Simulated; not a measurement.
# TiI3: one candidate structure, part 4 of 4

Aim: relax TiI3 from this start, Cu3Au (L1_2) type (Pm-3m, No. 221), and see where it ends.

DFT PBE, scalar-relativistic, plane waves, PAW. Earlier steps stand in the parts before.

## Step 6: Changing settings: lower_state_search standard

input.yaml

```yaml
crystal:
  lattice:
    - [5.088377048, 0.0, 0.0]
    - [0.0, 5.088377048, 0.0]
    - [0.0, 0.0, 5.088377048]
  atoms:
    - { symbol: Ti, position: [0.0, 0.0, 0.0], spin: 2.12 }
    - { symbol: I, position: [0.0, 0.5, 0.5], spin: -0.23 }
    - { symbol: I, position: [0.5, 0.0, 0.5], spin: -0.23 }
    - { symbol: I, position: [0.5, 0.5, 0.0], spin: -0.23 }
basis:
  ecutwfc: 420
kpoints:
  mp_grid: { grid: [10, 10, 10] }
hamiltonian:
  xc: pbe
scf:
  occupations: { method: gaussian, width: 0.1 }
  lower_state_search: standard
output:
  forces: true
  eigenvalues: true
  stress: true
magnetization:
  spin_polarized: true
relax:
  adjacent_minimum: "off"
  f_tol: 0.01
  max_steps: 80
  cell: { stress_tol: 0.05 }
```

Run with:

```
> dft run input.yaml --threads 1 --pin off --max-ram 2560MiB --backend cpu --events-out ev --progress --plain --runs-dir out
```

The log of the run:

```text
Warning: where an SCF of this run starts from atoms to list the orders of its open shells, Ti (site 0, from 0) starts with 2.00 μB on its 3d shell, in the place of the 2.12 μB that the deck gives it: its open shells can hold no more by Hund's first rule. To start from spheres of the given moment, type scf.initial_density.shell_occupations: []
Warning: RAYON_NUM_THREADS=1 ignored (pool sized by the plan → 1); use --threads N
Engine: dft, aarch64-unknown-linux-gnu
Pseudopotentials: kind: paw
Pseudopotential: Ti, paw, valence charge 12, recommended cutoff 420 eV (normal), Ti.paw
Pseudopotential: I, paw, valence charge 17, recommended cutoff 420 eV (normal), I.paw
Functional definition: PBE
  parameter kappa = 0.804
  parameter beta = 0.06672455060314922
  exchange = pbe_x(kappa = kappa, mu = beta*pi^2/3)
  correlation = pbe_c(beta = beta)
Crystal: 4 atoms, lattice volume = 131.746 Å³
Basis set: ecut = 420 eV, 2553 PW (Γ), exchange–correlation on 72×72×72 points (8 copies of the dense FFT grid, shifted against one another)
Bands: 40, of which v1, the nominal top of the filled ones, is band 32 counted from 1 (31 counted from 0)
Symmetry: 48 space group operations
Space group: Pm-3m (ITA 221), of the structure as read, at distance tolerance 5.1e-5 Å
Magnetic group: BNS 221.92 (UNI 1594), of the structure as read, at distance tolerance 5.1e-5 Å
k-points: 56 of 1000
Non-local potential: Ti, projectors of the file, l = 0: 3, l = 1: 2, l = 2: 3, l = 3: 1
Non-local potential: I, projectors of the file, l = 0: 2, l = 1: 2, l = 2: 2, l = 3: 2
PAW form: soft (Blöchl's): semilocal exchange-correlation on the pseudo side does not see the compensation charge
PAW one-centre angular grid: Ti, 590 points (default); XC on 64 Gauss nodes
PAW one-centre angular grid: I, 590 points (default); XC on 64 Gauss nodes
Initial density: superposition of atomic densities (chi_scale 0.1, normalization cell, long waves kept (reshape's long-wave potential 0.01 eV rms))
Starting moments: Σ|m| = 2.81 μB on 4 of 4 sites
Initial wavefunctions: pseudopotential atomic-orbital guess
Functional: x = pbe(κ = 0.804, μ = 0.2195149727645171), c = pbe(β = 0.06672455060314922)
SCF iter   1: F=—  HF=-25036.543592 eV  |F-HF|=—  |Δ(HF+E_count)|=         —  Δρ=4.08e-2 (↑4.08e-2 ↓1.73e-2)  dr2=7.95e0  dr2_m=2.13e-1  M=1.926 μB ∫|m|=3.127 μB  β_m=0.30  ethr=3.10e-3  ⟨swp⟩=8.1  Hψ=19528  notcnv=0
Mixer restart at iter 1: flushing history
preconditioner: auto → Kerker (q_TF=auto, 2.413 Å⁻¹)  [metal: Δε(μ)=0.006 eV  Ē_g=6.814 eV  σ=0.100 eV  W_gap=0.04  n_scr=26 (ndim 8)  ℏωp=16.2 eV  f_vac=0.000  D(μ)=9.77/eV (n_scr^D=92)]
spin=Collinear: Kerker preconditioning applied to the charge; magnetization (m = ρ↑ − ρ↓) channel mixes plain (no charge-response kernel on spin).
SCF iter   2: F=—  HF=-25036.708266 eV  |F-HF|=—  |Δ(HF+E_count)|=   1.65e-1  Δρ=2.20e-2 (↑2.20e-2 ↓1.16e-2)  dr2=3.23e0  dr2_m=5.10e-2  M=1.885 μB ∫|m|=3.123 μB  β_m=0.49  ethr=3.10e-3  ⟨swp⟩=3.0  Hψ=8365  notcnv=0  defer=204
SCF iter   3: F=—  HF=-25036.309513 eV  |F-HF|=—  |Δ(HF+E_count)|=   3.99e-1  Δρ=7.73e-3 (↑7.73e-3 ↓4.64e-3)  dr2=1.61e-1  dr2_m=2.12e-2  M=1.703 μB ∫|m|=3.032 μB  β_m=0.73  ethr=3.10e-3  ⟨swp⟩=3.2  Hψ=7357  notcnv=0  defer=209
SCF iter   4: F=—  HF=-25036.431212 eV  |F-HF|=—  |Δ(HF+E_count)|=         —  Δρ=1.25e-2 (↑1.25e-2 ↓2.11e-3)  dr2=3.64e-1  dr2_m=4.90e-2  M=1.369 μB ∫|m|=2.682 μB  β_m=0.73  ethr=2.56e-4  ⟨swp⟩=2.1  Hψ=7431  notcnv=0  defer=218
Mixer restart at iter 4: flushing history
SCF iter   5: F=—  HF=-25036.527387 eV  |F-HF|=—  |Δ(HF+E_count)|=   9.62e-2  Δρ=4.40e-3 (↑4.40e-3 ↓1.76e-3)  dr2=8.09e-2  dr2_m=4.18e-3  M=1.379 μB ∫|m|=2.702 μB  β_m=0.80  ethr=2.56e-4  ⟨swp⟩=2.9  Hψ=9136  notcnv=0  defer=218
SCF iter   6: F=—  HF=-25036.510848 eV  |F-HF|=—  |Δ(HF+E_count)|=   1.65e-2  Δρ=2.37e-3 (↑2.37e-3 ↓9.69e-4)  dr2=1.29e-2  dr2_m=1.80e-3  M=1.394 μB ∫|m|=2.725 μB  β_m=0.90  ethr=1.28e-4  ⟨swp⟩=2.0  Hψ=7181  notcnv=0  defer=221
SCF iter   7: F=—  HF=-25036.517424 eV  |F-HF|=—  |Δ(HF+E_count)|=   6.58e-3  Δρ=2.89e-3 (↑2.89e-3 ↓4.34e-4)  dr2=2.08e-2  dr2_m=2.28e-3  M=1.443 μB ∫|m|=2.811 μB  β_m=0.95  ethr=2.05e-5  ⟨swp⟩=2.0  Hψ=6520  notcnv=0  defer=222
SCF iter   8: F=—  HF=-25036.519525 eV  |F-HF|=—  |Δ(HF+E_count)|=   2.10e-3  Δρ=6.42e-4 (↑6.42e-4 ↓1.01e-4)  dr2=6.21e-4  dr2_m=1.19e-4  M=1.419 μB ∫|m|=2.769 μB  β_m=0.98  ethr=2.05e-5  ⟨swp⟩=2.1  Hψ=7400  notcnv=0  defer=222
SCF iter   9: F=—  HF=-25036.519743 eV  |F-HF|=—  |Δ(HF+E_count)|=   2.17e-4  Δρ=1.67e-4 (↑1.67e-4 ↓4.05e-5)  dr2=3.42e-5  dr2_m=8.28e-6  M=1.423 μB ∫|m|=2.767 μB  β_m=0.99  ethr=9.86e-7  ⟨swp⟩=2.0  Hψ=6127  notcnv=0  defer=221
SCF iter  10: F=—  HF=-25036.519757 eV  |F-HF|=—  |Δ(HF+E_count)|=   1.46e-5  Δρ=3.03e-5 (↑3.03e-5 ↓1.56e-5)  dr2=2.00e-6  dr2_m=3.01e-7  M=1.424 μB ∫|m|=2.765 μB  β_m=0.96  ethr=5.44e-8  ⟨swp⟩=2.0  Hψ=7975  notcnv=0  defer=221
SCF iter  11: F=—  HF=-25036.519758 eV  |F-HF|=—  |Δ(HF+E_count)|=   6.40e-7  Δρ=2.13e-5 (↑2.13e-5 ↓3.68e-6)  dr2=1.58e-6  dr2_m=1.26e-7  M=1.425 μB ∫|m|=2.763 μB  β_m=0.98  ethr=3.17e-9  ⟨swp⟩=3.0  Hψ=8466  notcnv=0  defer=221
SCF iter  12: F=—  HF=-25036.519758 eV  |F-HF|=—  |Δ(HF+E_count)|=   6.42e-8  Δρ=7.88e-6 (↑7.88e-6 ↓1.77e-6)  dr2=2.49e-7  dr2_m=1.68e-8  M=1.425 μB ∫|m|=2.763 μB  β_m=0.99  ethr=2.50e-9  ⟨swp⟩=1.5  Hψ=4643  notcnv=0  defer=221
SCF iter  13: F=—  HF=-25036.519758 eV  |F-HF|=—  |Δ(HF+E_count)|=   9.43e-9  Δρ=8.14e-7 (↑8.14e-7 ↓4.40e-7)  dr2=4.09e-9  dr2_m=1.19e-10  M=1.425 μB ∫|m|=2.763 μB  β_m=0.99  ethr=3.96e-10  ⟨swp⟩=1.6  Hψ=4680  notcnv=0  defer=221
SCF iter  14: F=-25036.519758 eV  HF=-25036.519758 eV  |F-HF|=1.58e-8  |Δ(HF+E_count)|=   2.51e-9  Δρ=2.16e-6 (↑2.16e-6 ↓3.35e-7)  dr2=1.74e-8  dr2_m=1.21e-9  M=1.425 μB ∫|m|=2.763 μB  ethr=6.50e-12  ⟨swp⟩=9.8  Hψ=18036  notcnv=0
SCF 1 converged in 14 iterations: F = -25036.519758 eV  dr2 = 1.74e-8
relax step   1: F+E_penalty+E_count = -25036.51975792 eV  Δ(F+E_penalty+E_count) = +0.000e0 eV  max|allowed force component| = 3.685e-29 eV/Å  Δτ_max = 0.0000 Å  P = -0.009 GPa  Ω = 131.746 Å³  (14 SCF iters, dr2 threshold 1.00e-7 eV, accepted)
Initial density: handed on by an earlier stage of this run
Starting moments: Σ|m| = 2.81 μB on 4 of 4 sites; this step starts from the density that it was given
Initial wavefunctions: pseudopotential atomic-orbital guess (no wavefunctions were taken with the density)
iter 1 solved again at ethr=1.38e-7 eV; its pass at ethr=3.10e-3 eV (dr2=8.70e-5 eV) is discarded
SCF iter   1: F=—  HF=-25036.519758 eV  |F-HF|=—  |Δ(HF+E_count)|=         —  Δρ=4.16e-7 (↑3.89e-7 ↓4.16e-7)  dr2=6.13e-10  dr2_m=9.90e-11  M=1.425 μB ∫|m|=2.763 μB  β_m=0.65  ethr=1.38e-7  ⟨swp⟩=3.1  Hψ=30357  notcnv=0
eigensolver tolerance schedule: the retry pair's looser diagonalisation over-reported the residual by 142046.89 of it (diagonalisation noise at an unbounded share of the residual, at the tolerance the schedule requests for it); recorded, not acted on — ethr = c·dr2/N_el stays at c = 1.0e-1
preconditioner: auto → Kerker (q_TF=auto, 1.859 Å⁻¹)  [metal: Δε(μ)=0.006 eV  Ē_g=7.288 eV  σ=0.100 eV  W_gap=0.03  n_scr=18 (ndim 8)  ℏωp=16.2 eV  f_vac=0.001  D(μ)=6.74/eV (n_scr^D=80)]
spin=Collinear: Kerker preconditioning applied to the charge; magnetization (m = ρ↑ − ρ↓) channel mixes plain (no charge-response kernel on spin).
SCF iter   2: F=—  HF=-25036.519758 eV  |F-HF|=—  |Δ(HF+E_count)|=   4.39e-7  Δρ=2.30e-7 (↑2.14e-7 ↓2.30e-7)  dr2=2.91e-10  dr2_m=7.34e-12  M=1.425 μB ∫|m|=2.763 μB  β_m=0.42  ethr=1.00e-12  ⟨swp⟩=4.5  Hψ=13314  notcnv=0
SCF iter   3: F=—  HF=-25036.519758 eV  |F-HF|=—  |Δ(HF+E_count)|=  9.09e-11  Δρ=1.57e-7 (↑1.57e-7 ↓1.41e-7)  dr2=1.52e-10  dr2_m=4.83e-12  M=1.425 μB ∫|m|=2.763 μB  β_m=0.71  ethr=1.00e-12  ⟨swp⟩=1.2  Hψ=4511  notcnv=0
SCF iter   4: F=—  HF=-25036.519758 eV  |F-HF|=—  |Δ(HF+E_count)|=  5.09e-11  Δρ=3.77e-8 (↑3.77e-8 ↓2.99e-8)  dr2=9.74e-12  dr2_m=2.76e-13  M=1.425 μB ∫|m|=2.763 μB  β_m=0.82  ethr=1.00e-12  ⟨swp⟩=1.5  Hψ=4627  notcnv=0
SCF iter   5: F=—  HF=-25036.519758 eV  |F-HF|=—  |Δ(HF+E_count)|=  2.18e-11  Δρ=5.08e-8 (↑5.08e-8 ↓3.96e-8)  dr2=1.36e-11  dr2_m=5.04e-13  M=1.425 μB ∫|m|=2.763 μB  β_m=0.91  ethr=1.00e-12  ⟨swp⟩=1.0  Hψ=4480  notcnv=0
SCF iter   6: F=—  HF=-25036.519758 eV  |F-HF|=—  |Δ(HF+E_count)|=    0.00e0  Δρ=4.01e-8 (↑4.01e-8 ↓2.38e-8)  dr2=8.24e-12  dr2_m=3.14e-13  M=1.425 μB ∫|m|=2.763 μB  β_m=0.95  ethr=1.00e-12  ⟨swp⟩=1.0  Hψ=4481  notcnv=0
SCF iter   7: F=-25036.519758 eV  HF=-25036.519758 eV  |F-HF|=7.28e-12  |Δ(HF+E_count)|=    0.00e0  Δρ=2.16e-8 (↑2.16e-8 ↓7.18e-9)  dr2=2.43e-12  dr2_m=9.91e-14  M=1.425 μB ∫|m|=2.763 μB  ethr=1.00e-12  ⟨swp⟩=4.8  Hψ=16680  notcnv=0
SCF 2 converged in 7 iterations: F = -25036.519758 eV  dr2 = 2.43e-12
relax step   2: F+E_penalty+E_count = -25036.51975794 eV  Δ(F+E_penalty+E_count) = -1.522e-8 eV  max|allowed force component| = 3.034e-29 eV/Å  Δτ_max = 0.0000 Å  P = -0.008 GPa  Ω = 131.746 Å³  stress off target by 8.41e-3 GPa  SCF on the basis re-selected at this cell (its energy is not comparable with the rows above)  (7 SCF iters)
basis re-selected at this cell: Δ(F+E_penalty+E_count) = -1.522e-8 eV, ΔP = +0.000 GPa vs the last step (what re-selecting the basis moved, of the pressure what is left beyond the Pulay correction that the steps carried, after the strain that the cell walked since its last selection, with what the two solves' SCF thresholds leave and, on support functions, any second-order correction that the steps lacked; it is no measure of the basis error at this ecutwfc). This SCF's stress stands 8.41e-3 GPa from its target on what of the cell is left free (relax.cell.stress_tol is 5.00e-2 GPa) and its largest allowed force component is 3.03e-29 eV/Å (relax.f_tol is 1.00e-2 eV/Å): within both
SCF converged after 7 iterations
Magnetization: 1.4250 μB (32.2125 up, 30.7875 down)
Absolute magnetization: 2.7648 μB (∫|ρ↑−ρ↓|, with the PAW one-centre terms)
Spin contamination: 0.4292 ħ² per cell (⟨S²⟩ above its minimum at these occupations)
Per-site moments (μB) at R_I (Å): [(1.9302665693231453, 1.4841856902983495), (-0.21308257381607135, 1.4841856902983495), (-0.21308257381607065, 1.4841856902983495), (-0.2130825738160709, 1.4841856902983495)]
Free energy (F): -25036.519758 eV
Harris-Foulkes:  -25036.519758 eV  (|F-HF|=7.28e-12)
Internal energy: -25036.486061 eV  (E = F + TS)
E sigma→0 (E₀):  -25036.502909 eV
Entropy (-TS):   -0.033697 eV (-8.424 meV/atom)
Fermi energy:    8.084424 eV
--- Per-component energies (eV) ---
  E_band       = -1269.304401
  E_kinetic    = 834.726589
  E_local      = -6357.488263  (includes V_loc(G=0)·N_el)
  E_nonlocal   = -260.564580
  E_hartree    = 3217.383719
  E_xc         = -478.630790
  E_vxc        = -503.572189  (∫ρ·V_xc dr)
  E_paw        = -15494.997981  (= ΣΔE_a)
  E_vpaw       = -1417.173490  (= ΣTr[D̂ρ^β])
  E_aug_tail   = 0.000109  (compensation charges beyond the density's cutoff)
  E_ewald      = -6496.914863
  E_smearing   = -0.033697  (= −TS)
  E_closure    = -0.000000  (closes the sum)
  Σ components = -25036.519758   (vs F -25036.519758, Δ=0.00e0)
--- Forces (eV/Å), atoms counted from 1 ---
  atom   1  Ti     0.00000000     0.00000000     0.00000000
  atom   2  I      0.00000000     0.00000000     0.00000000
  atom   3  I      0.00000000    -0.00000000    -0.00000000
  atom   4  I      0.00000000     0.00000000     0.00000000
  max |Σ_I F_I| component: 6.90e-29 eV/Å
--- Stress (GPa, compression-positive) ---
       -0.008414      -0.000000       0.000000
        0.000000      -0.008414       0.000000
        0.000000      -0.000000      -0.008414
  P = ⅓ Tr σ = -0.0084 GPa (-0.084 kbar)
--- Band table (eV; the first three rows and the last of 112) ---
  k-point 0 ↑: bands = ["-50.2717", "-36.7461", "-36.7461", "-36.7445", "-36.7445", "-36.7445", "-36.7413", "-36.6971", "-36.6971", "-36.6971", "-36.6875", "-36.6875", "-36.6875", "-36.6769", "-36.6726", "-36.6726", "-26.5447", "-26.5447", "-26.5447", "-5.4011", "-3.5236", "-3.5236", "3.9226", "3.9226", "3.9226", "6.5814", "6.5814", "6.5814", "7.4263", "7.4263", "7.9369", "7.9959", "7.9959", "7.9959", "8.0998", "8.0998", "8.0998", "13.4240", "13.4240", "13.4776"]
  k-point 1 ↑: bands = ["-50.2717", "-36.7461", "-36.7460", "-36.7445", "-36.7445", "-36.7445", "-36.7414", "-36.6971", "-36.6969", "-36.6969", "-36.6878", "-36.6878", "-36.6875", "-36.6768", "-36.6727", "-36.6726", "-26.5448", "-26.5447", "-26.5447", "-5.3678", "-3.5775", "-3.5194", "3.9607", "3.9607", "3.9617", "6.3737", "6.4858", "6.4858", "7.4330", "7.6160", "7.6746", "7.9990", "8.0249", "8.0249", "8.0952", "8.0952", "8.3545", "13.3166", "13.5790", "13.6790"]
  k-point 2 ↑: bands = ["-50.2717", "-36.7461", "-36.7457", "-36.7445", "-36.7445", "-36.7445", "-36.7417", "-36.6971", "-36.6962", "-36.6962", "-36.6885", "-36.6885", "-36.6875", "-36.6766", "-36.6730", "-36.6726", "-26.5449", "-26.5447", "-26.5447", "-5.2710", "-3.7276", "-3.5085", "4.0708", "4.0708", "4.0766", "6.0158", "6.2522", "6.2522", "7.1840", "7.5341", "7.8496", "7.8496", "7.9237", "8.0071", "8.3256", "8.3256", "8.7929", "12.9626", "13.9571", "13.9571"]
  k-point 55 ↓: bands = ["-48.6063", "-36.7804", "-36.7798", "-36.7798", "-36.7798", "-36.7780", "-36.7780", "-36.7217", "-36.7217", "-36.7217", "-36.7198", "-36.7198", "-36.7198", "-36.7005", "-36.7005", "-36.7005", "-24.8815", "-24.8815", "-24.8815", "-4.3035", "-4.3035", "-4.3035", "2.9529", "3.5060", "3.5060", "3.5060", "8.0260", "8.0260", "8.0260", "8.2894", "8.2894", "8.3955", "9.2977", "9.2977", "9.2977", "9.8771", "9.8771", "15.1475", "15.1475", "15.1475"]
--- Relaxed structure (1 steps of the walk, 1 accepted, 1 SCFs on fresh bases) ---
  F+E_penalty+E_count = -25036.51975794 eV   max|allowed force component| = 3.034e-29 eV/Å   (the final SCF, on the basis selected at the relaxed cell)
  cell:  # Å, volume = 131.7461 Å³
    - [5.088377048, 0.0, 0.0]
    - [0.0, 5.088377048, 0.0]
    - [0.0, 0.0, 5.088377048]
  atoms:
    - { symbol: Ti, position: [0.0, 0.0, 0.0] }
    - { symbol: I, position: [0.0, 0.5, 0.5] }
    - { symbol: I, position: [0.5, 0.0, 0.5] }
    - { symbol: I, position: [0.5, 0.5, 0.0] }
```

It took 2 min on 1 thread of Arm Neoverse V1, shared host; peak memory 0.69 GiB.

| run | ending | energy change | pressure (GPa) | gap (eV) | abs. moment (μB) | force (eV/Å) | cycles | time |
| --- | --- | --- | --- | --- | --- | --- | --- | --- |
| step 5 | converged | 0 | 0.0 | 0.00 | 2.76 | 0.00 | - | 2.2 min |
| variant | converged | 0.0 meV/atom | 0.0 | 0.00 | 2.76 | 0.00 | - | 2 min |

The changed input (search for lower states) leaves the energy the same to the digits printed.

## Step 7: Results

This closing draws on all 4 parts. Changes of volume or cell count from the first structure of part 1.

Formation energies count from the elements, computed with the same settings in runs not shown here.

```
                          quantity                                                                      value
                              cell  a = 5.088 Å, b = 5.088 Å, c = 5.088 Å, α = 90.00°, β = 90.00°, γ = 90.00°
                       space group                                                            Pm-3m (No. 221)
                            volume                                                              32.94 Å³/atom
                   gap on the mesh                                                               none (metal)
formation energy from the elements                                                             +0.472 eV/atom
                    largest moment                                                                    1.93 μB
```

In words: The space group stayed Pm-3m, and from the first guess the volume went from 38.26 to 32.94 Å³/atom. The formation energy of +0.47 eV/atom is positive, so the elements lie lower than this structure; another structure of the compound can lie lower. Spin-orbit coupling is left out for I.
